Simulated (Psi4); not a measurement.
# C2H6AlCl (dimethylaluminum chloride) at BP86/aug-cc-pVDZ (density fitting, sweep point 4)

What is the vertical ionisation energy of C2H6AlCl (dimethylaluminum chloride) at BP86/aug-cc-pVDZ (density fitting, sweep point 4)? 

The calculation is run with Psi4 1.11.

4 further runs of the same task are left out: 4 set aside as unsound or not needed. Runs told in other sessions of the task aren't counted.

### Step 1. Starting point

The species is C2H6AlCl (10 atoms), meant as a singlet with charge 0. SMILES: `[CH3][Al]([CH3])[Cl]`. The coordinates come from a PBE0-D4/def2-TZVP relaxation.

Bond lengths: C1–Al2 1.942 Å, Al2–C3 1.942 Å, Al2–Cl4 2.114 Å, C1–H5 1.092 Å, C1–H6 1.095 Å, C1–H7 1.095 Å, C3–H8 1.095 Å, C3–H9 1.093 Å, C3–H10 1.094 Å. Some angles: C1–Al2–C3 125.8°, C1–Al2–Cl4 117.8°, C3–Al2–Cl4 116.4°, Al2–C1–H5 112.5°, Al2–C1–H6 110.7°, Al2–C1–H7 110.7°, Al2–C3–H8 110.7°, Al2–C3–H9 112.6°, Al2–C3–H10 110.7°, H5–C1–H6 108.1°.

### Step 2. The energy at BP86/aug-cc-pVDZ (density fitting, sweep point 4)

calc.dat reads:

```
memory 1.6 GB

molecule {
  C     -0.517700     1.358200    -0.989200
  Al    -0.252300    -0.446600    -0.322400
  C      0.742200    -0.932200     1.273500
  Cl    -1.112300    -2.038200    -1.415400
  H     -1.121400     1.383800    -1.898300
  H     -1.010200     1.981400    -0.235400
  H      0.443800     1.835600    -1.206000
  H      0.102400    -1.471200     1.979300
  H      1.158700    -0.063300     1.788800
  H      1.566900    -1.607500     1.025200
  symmetry c1
}

set basis aug-cc-pVDZ
set puream true
set scf_type df
set dft_radial_points 50
set dft_spherical_points 194

result, w = energy('bp86', return_wfn=True)
```

On the command line:

```
$ psi4 calc.dat calc.out -n 1
```

calc.out:

```text
[...]
  Running in c1 symmetry.
[...]
  Nuclear repulsion =  189.762243294910661
[...]
  Multiplicity = 1
[...]
  Nalpha       = 24
  Nbeta        = 24
[...]
    Number of basis functions: 154
[...]
   @DF-RKS iter   1:  -781.70749114640239    1.14908e-01   8.45799e-03 ADIIS/DIIS
[...]
   @DF-RKS iter  10:  -782.60662951470238   -1.44861e-08   2.84889e-07 DIIS
[...]
    Orbital Energies [Eh]
    ---------------------
    Doubly Occupied:
       1A   -100.716693     2A    -55.460297     3A     -9.894792
       4A     -9.894328     5A     -9.166181     6A     -6.985777
       7A     -6.982355     8A     -6.981020     9A     -3.956789
      10A     -2.565094    11A     -2.559567    12A     -2.555103
      13A     -0.730504    14A     -0.628891    15A     -0.620849
      16A     -0.375131    17A     -0.364514    18A     -0.363811
      19A     -0.358115    20A     -0.357061    21A     -0.294190
      22A     -0.288183    23A     -0.287704    24A     -0.248307
[...]
  @DF-RKS Final Energy:  -782.60662951470238
   => Energetics <=
    Nuclear Repulsion Energy =            189.7622432949106610
    One-Electron Energy =               -1456.7076564245753616
    Two-Electron Energy =                 544.4294965896647227
    DFT Exchange-Correlation Energy =     -60.0907129747022992
    Empirical Dispersion Energy =           0.0000000000000000
    VV10 Nonlocal Energy =                  0.0000000000000000
    Total Energy =                       -782.6066295147023766
[...]
 Multipole Moments:
 ------------------------------------------------------------------------------------
     Multipole            Electronic (a.u.)      Nuclear  (a.u.)        Total (a.u.)
 ------------------------------------------------------------------------------------
 L = 1.  Multiply by 2.5417464519 to convert [e a0] to [Debye]
 Dipole X            :         -3.7036066            4.0419775            0.3383709
 Dipole Y            :         -6.7151956            7.3400190            0.6248234
 Dipole Z            :         -4.7191963            5.1492524            0.4300561
 Magnitude           :                                                    0.8305706
[...]
```

It took 5.7 s on 1 thread of AMD EPYC 9B45 (Zen 5), shared host; peak memory 0.73 GiB.

### Step 3. The doublet cation, same level

input.in reads:

```
memory 1.6 GB

molecule m {
  1 2
  C     -0.517700     1.358200    -0.989200
  Al    -0.252300    -0.446600    -0.322400
  C      0.742200    -0.932200     1.273500
  Cl    -1.112300    -2.038200    -1.415400
  H     -1.121400     1.383800    -1.898300
  H     -1.010200     1.981400    -0.235400
  H      0.443800     1.835600    -1.206000
  H      0.102400    -1.471200     1.979300
  H      1.158700    -0.063300     1.788800
  H      1.566900    -1.607500     1.025200
  symmetry c1
}

set {
  reference uks
  puream true
  scf_type df
  dft_radial_points 50
  dft_spherical_points 194
  maxiter 100
}

e_tot, wfn = energy('bp86/aug-cc-pVDZ', return_wfn=True)
print_variables()
```

On the command line:

```
$ psi4 input.in input.out -n 1
```

input.out:

```text
[...]
  Running in c1 symmetry.
[...]
  Nuclear repulsion =  189.762243294910661
[...]
  Multiplicity = 2
[...]
  Nalpha       = 24
  Nbeta        = 23
[...]
    Number of basis functions: 154
[...]
   @DF-UKS iter   1:  -781.27152872548731    5.50871e-01   8.40547e-03 DIIS/ADIIS
[...]
   @DF-UKS iter  12:  -782.25330901564973   -8.74788e-08   2.93539e-07 DIIS
[...]
   @S^2 Observed:                7.531117871E-01
[...]
    Orbital Energies [Eh]
    ---------------------
    Alpha Occupied:
       1A   -100.946828     2A    -55.707559     3A    -10.127034
       4A    -10.126849     5A     -9.394416     6A     -7.214157
       7A     -7.212777     8A     -7.208418     9A     -4.200580
      10A     -2.807482    11A     -2.802402    12A     -2.802136
      13A     -0.952132    14A     -0.851572    15A     -0.842137
      16A     -0.595467    17A     -0.577725    18A     -0.573879
      19A     -0.569254    20A     -0.567152    21A     -0.520669
      22A     -0.516033    23A     -0.495474    24A     -0.486607
    Alpha Virtual:
      25A     -0.258547    26A     -0.222959    27A     -0.161899
[...]
  @DF-UKS Final Energy:  -782.25330901564973
   => Energetics <=
    Nuclear Repulsion Energy =            189.7622432949106610
    One-Electron Energy =               -1445.9050767297931088
    Two-Electron Energy =                 533.6568411723985719
    DFT Exchange-Correlation Energy =     -59.7673167531658365
    Empirical Dispersion Energy =           0.0000000000000000
    VV10 Nonlocal Energy =                  0.0000000000000000
    Total Energy =                       -782.2533090156497337
  UHF NO Occupations:
  HONO-2 :   22  A 1.9997284
  HONO-1 :   23  A 1.9990099
[...]
 Multipole Moments:
 ------------------------------------------------------------------------------------
     Multipole            Electronic (a.u.)      Nuclear  (a.u.)        Total (a.u.)
 ------------------------------------------------------------------------------------
 L = 1.  Multiply by 2.5417464519 to convert [e a0] to [Debye]
 Dipole X            :         -3.3272252            4.0419775            0.7147523
 Dipole Y            :         -6.0357400            7.3400190            1.3042790
 Dipole Z            :         -4.2391403            5.1492524            0.9101121
 Magnitude           :                                                    1.7436510
[...]
```

Run time: 9.6 s. Hardware: 1 thread of AMD EPYC 9B45 (Zen 5), shared host; peak memory 0.73 GiB.

### Step 4. Results

At BP86/aug-cc-pVDZ (density fitting, sweep point 4):

| quantity | value |
| --- | --- |
| singlet C2H6AlCl: total energy | -782.60663 Eh |
| singlet C2H6AlCl: dipole moment | 2.11 D |
| singlet C2H6AlCl: HOMO energy | -6.76 eV |
| singlet C2H6AlCl: LUMO energy | -1.56 eV |
| singlet C2H6AlCl: HOMO–LUMO gap | 5.20 eV |
| doublet cation: total energy | -782.25331 Eh |
| doublet cation: HOMO energy (highest over α and β) | -13.24 eV |
| doublet cation: LUMO energy (lowest over α and β) | -12.49 eV |
| doublet cation: ⟨S²⟩ | 0.753 |
| vertical ionisation energy (to the doublet cation) | 9.614 eV |

**Reading.** The vertical ionisation energy comes to 9.61 eV (222 kcal/mol). −ε(HOMO) before ionisation, 6.76 eV, is 2.86 eV below this ionisation energy.
